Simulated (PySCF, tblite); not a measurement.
**C₅H₇BBrF: geometry, infrared bands and NMR shifts**

Aim: predict the infrared bands and NMR shifts of C₅H₇BBrF (`FCC=C=CCBBr`).

Programs: tblite 0.8.0 and PySCF 2.14.0, with density-fitted response routines of our own. Each step states its level of theory. These are calculated values for one molecule in the gas phase, unless marked as measured. Atoms are numbered from 0 throughout.

**1. The molecule as given**

15 atoms, charge 0, multiplicity 1; geometry from: force field or distance geometry start.

Bonds of the start (Å): F0–C1 1.39, C1–C2 1.48, C2–C3 1.31, C3–C4 1.31, C4–C5 1.49, C5–B6 1.59, B6–Br7 2.01, C1–H8 1.11, C1–H9 1.11, C2–H10 1.08, C4–H11 1.09, C5–H12 1.10, C5–H13 1.12, B6–H14 1.18.

**2. Optimising the geometry with GFN2-xTB**

The job: settings as JSON, then the geometry in Å.

```
{"job": {"kind": "relax", "xc": "GFN2-xTB", "basis": "xTB"}, "charge": 0, "multiplicity": 1}
F      2.104800    -0.298900     1.463400
C      2.053800     1.000700     0.962400
C      1.680200     0.978400    -0.466500
C      0.507900     0.526100    -0.847700
C     -0.658200     0.050100    -1.189500
C     -1.173000    -1.246200    -0.654900
B     -2.426500    -0.983300     0.280000
Br    -2.214100     0.040700     1.996800
H      1.331900     1.590000     1.558200
H      3.059400     1.453200     1.087600
H      2.346600     1.371300    -1.218200
H     -1.278000     0.629700    -1.868900
H     -1.472200    -1.898300    -1.487500
H     -0.384200    -1.773000    -0.062000
H     -3.482800    -1.432500     0.000400
```

Started as:

```bash
$ OMP_NUM_THREADS=1 python probes_run.py task.json out
```

This one command runs all jobs of the session in turn.

Standard output:

```text
step      E/eV     max force
  0    -659.91216    1.989
  1    -660.05736    1.638
  2    -660.20301    1.246
  3    -660.24847    1.869
  4    -660.32121    0.811
  5    -660.37773    0.651
  6    -660.42752    0.714
  7    -660.46967    0.642
  8    -660.50102    0.505
  9    -660.53015    0.452
 10    -660.55512    0.480
 11    -660.57725    0.408
 12    -660.59696    0.411
 13    -660.61538    0.356
 14    -660.63092    0.340
 15    -660.64483    0.315
 16    -660.65826    0.338
 17    -660.66877    0.294
 18    -660.67483    0.187
 19    -660.67868    0.154
 20    -660.68241    0.208
 21    -660.68670    0.247
 22    -660.69087    0.179
 23    -660.69443    0.147
 24    -660.69782    0.160
 25    -660.70213    0.272
 26    -660.70768    0.313
 27    -660.71378    0.240
 28    -660.71990    0.194
 29    -660.72626    0.246
 30    -660.73300    0.286
 31    -660.73928    0.227
 32    -660.74434    0.142
 33    -660.74849    0.166
 34    -660.75251    0.251
 35    -660.75611    0.208
 36    -660.75844    0.091
 37    -660.75978    0.097
 38    -660.76081    0.099
 39    -660.76204    0.132
 40    -660.76369    0.097
 41    -660.76627    0.139
 42    -660.76833    0.142
 43    -660.77146    0.168
 44    -660.77495    0.160
 45    -660.77928    0.193
 46    -660.78373    0.218
 47    -660.78779    0.137
 48    -660.79099    0.128
 49    -660.79385    0.155
 50    -660.79645    0.190
 51    -660.79987    0.197
 52    -660.80334    0.105
 53    -660.80485    0.081
 54    -660.80557    0.068
 55    -660.80628    0.061
 56    -660.80709    0.075
 57    -660.80821    0.071
 58    -660.80946    0.090
 59    -660.81076    0.090
 60    -660.81190    0.071
 61    -660.81293    0.087
 62    -660.81380    0.073
 63    -660.81487    0.061
 64    -660.81575    0.059
 65    -660.81630    0.061
 66    -660.81708    0.067
 67    -660.81795    0.066
 68    -660.81917    0.079
 69    -660.82061    0.098
 70    -660.82226    0.120
 71    -660.82398    0.108
 72    -660.82595    0.106
 73    -660.82776    0.120
 74    -660.82950    0.099
 75    -660.83060    0.091
 76    -660.83143    0.075
 77    -660.83207    0.064
 78    -660.83274    0.062
 79    -660.83324    0.062
 80    -660.83358    0.034
 81    -660.83377    0.031
 82    -660.83389    0.023
 83    -660.83398    0.020
 84    -660.83405    0.019
 85    -660.83411    0.016
 86    -660.83414    0.014
 87    -660.83416    0.010
 88    -660.83417    0.010
```

Relaxation path: (not every step is listed)

| step | energy from step 0 (eV) | largest force (eV/Å) |
| --- | --- | --- |
| 0 | 0.0000 | 1.9887 |
| 1 | -0.1452 | 1.6380 |
| 2 | -0.2908 | 1.2461 |
| 3 | -0.3363 | 1.8694 |
| 4 | -0.4090 | 0.8114 |
| 5 | -0.4656 | 0.6506 |
| 6 | -0.5154 | 0.7137 |
| 7 | -0.5575 | 0.6424 |
| 8 | -0.5889 | 0.5050 |
| 15 | -0.7327 | 0.3150 |
| 22 | -0.7787 | 0.1787 |
| 29 | -0.8141 | 0.2458 |
| 36 | -0.8463 | 0.0908 |
| 43 | -0.8593 | 0.1684 |
| 50 | -0.8843 | 0.1904 |
| 57 | -0.8961 | 0.0713 |
| 64 | -0.9036 | 0.0592 |
| 71 | -0.9118 | 0.1084 |
| 78 | -0.9206 | 0.0617 |
| 83 | -0.9218 | 0.0200 |
| 84 | -0.9219 | 0.0190 |
| 85 | -0.9220 | 0.0164 |
| 86 | -0.9220 | 0.0143 |
| 87 | -0.9220 | 0.0102 |
| 88 | -0.9220 | 0.0099 |

Distances of close pairs at the start and the end, largest changes first:

| bond | before (Å) | after (Å) | change (Å) |
| --- | --- | --- | --- |
| B6–Br7 | 2.010 | 1.859 | -0.151 |
| C1–C2 | 1.477 | 1.501 | +0.024 |
| C5–H13 | 1.119 | 1.098 | -0.021 |
| C2–C3 | 1.313 | 1.297 | -0.016 |
| F0–C1 | 1.394 | 1.379 | -0.015 |
| C4–C5 | 1.494 | 1.508 | +0.014 |
| C1–H9 | 1.110 | 1.097 | -0.013 |
| C1–H8 | 1.106 | 1.094 | -0.012 |

The final coordinates are the input of the step that follows.

**3. Infrared spectrum with GFN2-xTB**

The job: settings as JSON, then the geometry in Å.

```
{"job": {"kind": "ir", "xc": "GFN2-xTB", "basis": "xTB"}, "charge": 0, "multiplicity": 1}
F      2.914169     0.314257     1.718643
C      2.049895     1.148288     1.040770
C      1.766169     0.595330    -0.325599
C      0.564540     0.378746    -0.764233
C     -0.648679     0.160259    -1.165714
C     -1.400624    -1.120635    -0.906287
B     -2.362142    -1.094394     0.346187
Br    -2.245789     0.251200     1.624027
H      1.139545     1.228377     1.642257
H      2.551106     2.122124     0.976821
H      2.636591     0.371638    -0.928458
H     -1.198793     0.938601    -1.679727
H     -1.944585    -1.412653    -1.810195
H     -0.676424    -1.926400    -0.728901
H     -3.149392    -1.946748     0.514015
```

Standard output:

```text
mode    cm-1     km/mol
  1      11.1      1.41
  2      37.5      4.04
  3      69.9      4.91
  4     105.7      3.24
  5     137.0      1.14
  6     181.0      3.88
  7     221.2      1.82
  8     386.7      4.98
  9     430.6      6.73
 10     489.0      2.51
 11     508.5      5.18
 12     596.4     13.14
 13     668.2     21.39
 14     733.3     17.17
 15     793.2    108.55
 16     851.3     17.79
 17     888.5     17.34
 18     932.2     10.22
 19    1004.8     99.91
 20    1011.0     12.11
 21    1066.4     17.26
 22    1100.1    142.27
 23    1106.0     80.15
 24    1157.5      0.18
 25    1194.2     15.59
 26    1229.8      2.36
 27    1249.0     27.21
 28    1305.5     10.88
 29    1429.3     17.86
 30    1433.6      2.62
 31    1443.1      7.30
 32    2090.9     57.43
 33    2634.1    101.37
 34    2914.4     12.15
 35    2915.3     32.50
 36    2950.8     19.54
 37    2960.5     18.56
 38    3031.2     17.34
 39    3044.8     19.44
```

Which atoms move in the most intense modes:

| cm⁻¹ | km/mol | atoms |
| --- | --- | --- |
| 793 | 108.5 | C5 26 %, B6 24 %, H14 14 %, H13 14 % |
| 1005 | 99.9 | C1 52 %, F0 36 % |
| 1100 | 142.3 | H14 28 %, B6 23 %, H13 20 % |
| 1106 | 80.2 | H13 27 %, H14 22 %, B6 15 %, C4 10 % |
| 1249 | 27.2 | H12 25 %, C5 23 %, H13 23 % |
| 2091 | 57.4 | C3 66 %, C4 16 %, C2 16 % |
| 2634 | 101.4 | H14 92 % |
| 2915 | 32.5 | H9 91 % |

**4. Nuclear shieldings: PBE0/pcSseg-1**

Settings changed since step 3:

```diff
@@ -1,2 +1,2 @@
-{"job": {"kind": "ir", "xc": "GFN2-xTB", "basis": "xTB"}, "charge": 0, "multiplicity": 1}
+{"job": {"kind": "nmr", "xc": "PBE0", "basis": "pcSseg-1"}, "charge": 0, "multiplicity": 1}
 F      2.914169     0.314257     1.718643
```

With the program's defaults for keys left out, this is: GIAO PBE0/pcSseg-1 NMR shielding, non-relativistic, gas phase.

Standard output:

```text
coarse grid: 61016 points
cycle   1  E = -2892.5166927857  dE = -2.063e-01  |g| = 8.489e-01  |ddm| = 3.709e+00
cycle   2  E = -2892.5016794745  dE =  1.501e-02  |g| = 7.356e-01  |ddm| = 9.383e-01
cycle   3  E = -2892.5693110800  dE = -6.763e-02  |g| = 2.119e-01  |ddm| = 6.585e-01
cycle   4  E = -2892.5759429380  dE = -6.632e-03  |g| = 5.285e-02  |ddm| = 1.726e-01
cycle   5  E = -2892.5764679710  dE = -5.250e-04  |g| = 1.775e-02  |ddm| = 5.383e-02
cycle   6  E = -2892.5765446363  dE = -7.667e-05  |g| = 4.052e-03  |ddm| = 1.717e-02
cycle   7  E = -2892.5765485041  dE = -3.868e-06  |g| = 8.697e-04  |ddm| = 4.716e-03
final grid: 129536 points
cycle   8  E = -2892.5765392765  dE =  9.784e-08  |g| = 1.147e-03  |ddm| = 2.975e-03
cycle   9  E = -2892.5765388141  dE =  4.624e-07  |g| = 1.757e-03  |ddm| = 2.504e-03
cycle  10  E = -2892.5765396034  dE = -7.893e-07  |g| = 2.211e-04  |ddm| = 1.577e-03
cycle  11  E = -2892.5765396161  dE = -1.268e-08  |g| = 2.506e-05  |ddm| = 2.183e-04
cycle  12  E = -2892.5765396162  dE = -9.095e-11  |g| = 7.222e-06  |ddm| = 2.361e-05
converged SCF energy = -2892.5765396162

GIAO shielding tensors (ppm)
atom      isotropic    diamagn.    paramagn.     s11        s22        s33       span
  0 F      409.541     471.066     -61.524    373.906    401.408    453.310     79.404
  1 C      100.809     244.631    -143.822     67.692     82.455    152.279     84.588
  2 C       92.194     260.641    -168.447     12.281    110.677    153.624    141.342
  3 C      -30.444     263.305    -293.749    -53.744    -48.296     10.709     64.453
  4 C       91.388     262.013    -170.625      3.918    105.188    165.060    161.142
  5 C      148.303     252.464    -104.161    126.645    155.030    163.234     36.589
  6 B       17.611     188.730    -171.119    -45.412    -10.066    108.311    153.722
  7 Br    2005.441    3125.106   -1119.665   1263.576   1881.619   2871.126   1607.550
  8 H       26.422      30.451      -4.029     22.768     25.624     30.873      8.105
  9 H       26.297      27.977      -1.681     22.416     26.782     29.692      7.276
 10 H       25.968      30.332      -4.363     23.161     26.767     27.977      4.816
 11 H       26.355      31.732      -5.376     24.103     26.547     28.415      4.312
 12 H       28.865      29.092      -0.226     24.351     27.475     34.770     10.419
 13 H       29.360      30.908      -1.547     25.201     28.752     34.128      8.927
 14 H       23.839      27.500      -3.661     21.186     23.597     26.735      5.549
```

Wall time 76 s (1 thread of Arm Neoverse N1, shared host); peak memory 0.82 GiB.

Shifts follow as δ = σ(reference) − σ, with reference shieldings (ppm) from runs at the same level and on the same kind of geometry: 1H TMS 31.72, 13C TMS 186.9, 19F CFCl3 170.9, 11B BF3·OEt2 100.1, 79Br HBr 2622. The references are single molecules in the gas phase, so shifts against H2O, NH3, PH3, H3PO4 or CFCl3 are not on the usual liquid scales and can be off by tens of ppm. Atoms listed in one row are averaged.

| atoms | environment | σ (ppm) | δ (ppm) | δ scaled to CDCl3 |
| --- | --- | --- | --- | --- |
| C3 | central carbon of an allene | -30.4 | 217.4 | 210.2 |
| C4 | terminal carbon of a cumulated C=C=C unit | 91.4 | 95.5 | 91.3 |
| C2 | terminal carbon of a cumulated C=C=C unit | 92.2 | 94.7 | 90.5 |
| C1 | allylic sp3 CH2 bonded to F | 100.8 | 86.1 | 82.1 |
| C5 | allylic sp3 CH2 bonded to B | 148.3 | 38.6 | 35.8 |
| H14 | hydrogen on a boron bonded to C, Br | 23.84 | 7.88 | – |
| H10 | hydrogen on a terminal carbon of a cumulated C=C=C unit | 25.97 | 5.75 | 5.52 |
| H11 | hydrogen on a terminal carbon of a cumulated C=C=C unit | 26.36 | 5.36 | 5.16 |
| H8, H9 | hydrogen on an allylic sp3 CH2 bonded to F | 26.36 | 5.36 | 5.16 |
| H12, H13 | hydrogen on an allylic sp3 CH2 bonded to B | 29.11 | 2.60 | 2.56 |
| F0 | fluorine on an sp3 carbon | 409.5 | -238.6 | – |
| B6 | boron bonded to C, Br, H | 17.6 | 82.5 | – |
| Br7 | bromine bonded to B | 2005 | 617 | – |

The scaled column applies a straight-line fit of computed shieldings to shifts measured in CDCl3, with any fitted terms for Cl, Br or S neighbours, and one for carbons that bear F (root-mean-square error 0.16 ppm for H, 1.9 ppm for C).

The run also stored atomic charges by several schemes (e):

| atoms | Mulliken | IAO | Hirshfeld | ESP fit |
| --- | --- | --- | --- | --- |
| F0 | -0.34 | -0.33 | -0.13 | -0.26 |
| C1 | 0.21 | 0.05 | 0.03 | 0.17 |
| C2 | -0.28 | -0.21 | -0.07 | -0.12 |
| C3 | 0.03 | 0.01 | -0.01 | -0.14 |
| C4 | -0.21 | -0.18 | -0.06 | -0.31 |
| C5 | -0.39 | -0.41 | -0.14 | 0.21 |
| B6 | 0.30 | 0.04 | 0.15 | 0.16 |
| Br7 | -0.18 | 0.03 | -0.01 | -0.09 |

Mayer bond orders: F0–C1 0.87, C1–C2 1.06, C2–C3 1.88, C3–C4 1.92, C4–C5 1.05, C5–B6 0.98, B6–Br7 1.22.

The fields below are evaluated on a grid from the run's orbitals.

Frontier orbitals at PBE0/pcSseg-1, with the share of their density that lies nearest to each atom:

| orbital | energy (eV) | lies on |
| --- | --- | --- |
| HOMO | -7.45 | C3, C4 about 33 % each |
| LUMO | -1.61 | B6 55 %; Br7 16 %; H14 14 % |

ELF in a plane through or near 6 of the atoms.

Values, 10 rows by 14 columns:
```
0.00 0.00 0.00 0.00 0.00 0.00 0.00 0.00 0.00 0.00 0.00 0.00 0.00 0.00
0.00 0.00 0.00 0.00 0.00 0.00 0.00 0.16 0.51 0.60 0.18 0.00 0.00 0.00
0.00 0.00 0.00 0.00 0.04 0.06 0.01 0.64 0.83 0.81 0.23 0.01 0.00 0.00
0.00 0.00 0.00 0.03 0.77 0.99 0.01 0.69 0.75 0.83 0.53 0.92 0.32 0.00
0.00 0.00 0.04 0.62 0.40 0.66 0.02 0.03 0.12 0.28 0.17 0.94 0.30 0.00
0.00 0.00 0.07 0.37 0.86 0.38 0.69 0.67 0.77 0.33 0.54 0.03 0.00 0.00
0.00 0.00 0.00 0.12 0.90 0.56 0.57 0.84 0.68 0.75 1.00 0.84 0.00 0.00
0.00 0.00 0.00 0.13 0.83 0.14 0.15 0.62 0.17 0.07 0.74 0.08 0.00 0.00
0.00 0.00 0.00 0.00 0.00 0.00 0.00 0.01 0.00 0.00 0.00 0.00 0.00 0.00
0.00 0.00 0.00 0.00 0.00 0.00 0.00 0.00 0.00 0.00 0.00 0.00 0.00 0.00
```
The map spans 12.1 Å across and 9.7 Å up, centred on the molecule. Atoms in the plane (x, y in Å): C1 (-2.5, 0.5), C2 (-1.7, -0.7), C3 (-0.5, -0.8), C5 (1.9, -0.5), B6 (2.5, 0.9), H12 (2.7, -1.3).

log10 of the density (e/Å³) in the same plane.

Ten even steps from '0' (-4.0) to '9' (1.3):
```
0000000000000011111100000000
0000000000000022333210000000
0000000000001234444432100000
0000000011112345565543200000
0000011223323456776654321000
0000123344433456777655432100
0001244566654456777766543200
0012356677754455677777643210
0012467897654445567976643200
0012467897765555677766532100
0012356678777777778765421000
0001245678988877788775421000
0000134577777777777776421000
0000124566666666656665420000
0000023455444444444443210000
0000012333333333333222100000
0000000111111222111000000000
0000000000000000000000000000
0000000000000000000000000000
0000000000000000000000000000
```
The map spans 12.1 Å across and 9.7 Å up, centred on the molecule. Atoms in the plane (x, y in Å): C1 (-2.5, 0.5), C2 (-1.7, -0.7), C3 (-0.5, -0.8), C5 (1.9, -0.5), B6 (2.5, 0.9), H12 (2.7, -1.3).

On the surface of density 0.002 e/bohr³ the electrostatic potential runs from -1.16 V near F0 to 1.25 V near B6.

**5. What came out**

| quantity | value |
| --- | --- |
| strongest single infrared mode (GFN2-xTB) | 1100 cm⁻¹, 142 km/mol |
| zero-point energy (GFN2-xTB) | 66.2 kcal/mol |
| 13C shifts against TMS (PBE0/pcSseg-1) | 217.4, 95.5, 94.7, 86.1, 38.6 ppm |
| 1H shifts against TMS (PBE0/pcSseg-1, means over atoms taken as alike) | 7.88, 5.75, 5.36, 5.36, 2.60 ppm |
| 19F shifts against CFCl3 (PBE0/pcSseg-1) | -238.6 ppm |
| 11B shifts against BF3·OEt2 (PBE0/pcSseg-1) | 82.5 ppm |
| 79Br shifts against HBr (PBE0/pcSseg-1) | 617 ppm |
| surface potential, least and greatest | -1.16 V and 1.25 V |

**Reading.** Over 88 steps the energy fell by 0.922 eV; of the close pairs, B6–Br7 changed most, 2.010 to 1.859 Å. No mode is imaginary among the 39: a minimum at this level. The strongest single mode, at 1100 cm⁻¹, has its largest shares on H14, B6 and H13 (the list is cut at 3 atoms). GFN2-xTB is a fitted tight-binding method: band positions and strengths are rough. Its intensities can rank the bands wrongly. The most deshielded carbon is C3 (central carbon of an allene), at 217.4 ppm: the central sp carbon of an allene is among the most deshielded carbons of hydrocarbons. At PBE0/pcSseg-1: The largest span, 1608 ppm, is at Br7, where the paramagnetic term is -1120 ppm. At PBE0/pcSseg-1, counted by nearest atom on the grid, the HOMO lies on C3, C4 about 33 % each, the LUMO on B6 55 %; Br7 16 %. Spin-orbit coupling is left out, which matters for shieldings and couplings at and beside the heavy atoms.
